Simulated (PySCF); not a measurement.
# C4N4ORe (Re(O)(CN)4+): the cost of one run

The runs use PySCF 2.14.0; BP86, Re def2-SVP with ECP60, O def2-SVP, C def2-SVP, N def2-SVP; scalar-relativistic core potentials, no spin–orbit coupling.

8 further runs of the same task are left out: 2 for a known fault of the program, 6 that didn't finish.

## Step 1: The system as given

10 atoms, charge 1, spin multiplicity 1.

Bond lengths: Re1–O2 1.677 Å, Re1–C3 2.032 Å, Re1–C5 2.032 Å, Re1–C7 2.032 Å, Re1–C9 2.032 Å, C3–N4 1.192 Å, C5–N6 1.192 Å, C7–N8 1.192 Å, C9–N10 1.192 Å. Angles: O2–Re1–C3 109.4°, O2–Re1–C5 109.4°, O2–Re1–C7 109.4°, O2–Re1–C9 109.4°, C3–Re1–C5 83.7°, C3–Re1–C7 141.3°, C3–Re1–C9 83.7°, C5–Re1–C7 83.7°, C5–Re1–C9 141.3°, C7–Re1–C9 83.7°, Re1–C3–N4 174.7°, Re1–C5–N6 174.7°, Re1–C7–N8 174.7°, Re1–C9–N10 174.7°.

Coordinates:

```
Re    0.0000    0.0000    0.2885
O     0.0000    0.0000    1.9657
C     1.9174    0.0000   -0.3849
N     3.0738    0.0000   -0.6736
C     0.0000    1.9174   -0.3849
N     0.0000    3.0738   -0.6736
C    -1.9174    0.0000   -0.3849
N    -3.0738    0.0000   -0.6736
C     0.0000   -1.9174   -0.3849
N     0.0000   -3.0738   -0.6736
```

Formal oxidation states: Re +7. An earlier session relaxed this geometry at BP86, Re def2-SVP with ECP60, O def2-SVP, C def2-SVP, N def2-SVP (singlet, point group C4v).

Its energy there is -524.274118 Eh.

## Step 2: One electron added, multiplicity 2

run.py (the lines that set the calculation) reads:

```python
mol = gto.M(atom='''
Re     0.00000     0.00000     0.28852
O      0.00000     0.00000     1.96568
C      1.91743     0.00000    -0.38488
N      3.07380     0.00000    -0.67357
C      0.00000     1.91743    -0.38488
N      0.00000     3.07380    -0.67357
C     -1.91743     0.00000    -0.38488
N     -3.07380     0.00000    -0.67357
C      0.00000    -1.91743    -0.38488
N      0.00000    -3.07380    -0.67357''',
    basis={'Re': 'def2-SVP', 'O': 'def2-SVP', 'C': 'def2-SVP', 'N': 'def2-SVP'},
    ecp={'Re': 'def2-SVP'},
    charge=0, spin=1)
mf = dft.UKS(mol, xc='B88,P86')
mf.grids.atom_grid = (50, 194)
mf = mf.density_fit()  # fitting sets: Re def2-universal-JKFIT, O def2-universal-JKFIT, C def2-universal-JKFIT, N def2-universal-JKFIT
mf.conv_tol = 1e-08; mf.max_cycle = 55
mf.kernel(dm0)  # dm0: the density of the relaxed state
```

Launch:

```bash
$ OMP_NUM_THREADS=4 python run.py
```

**Question.** How long does this run take on 4 threads of Arm Neoverse V1, shared host?

About 6.5 s.
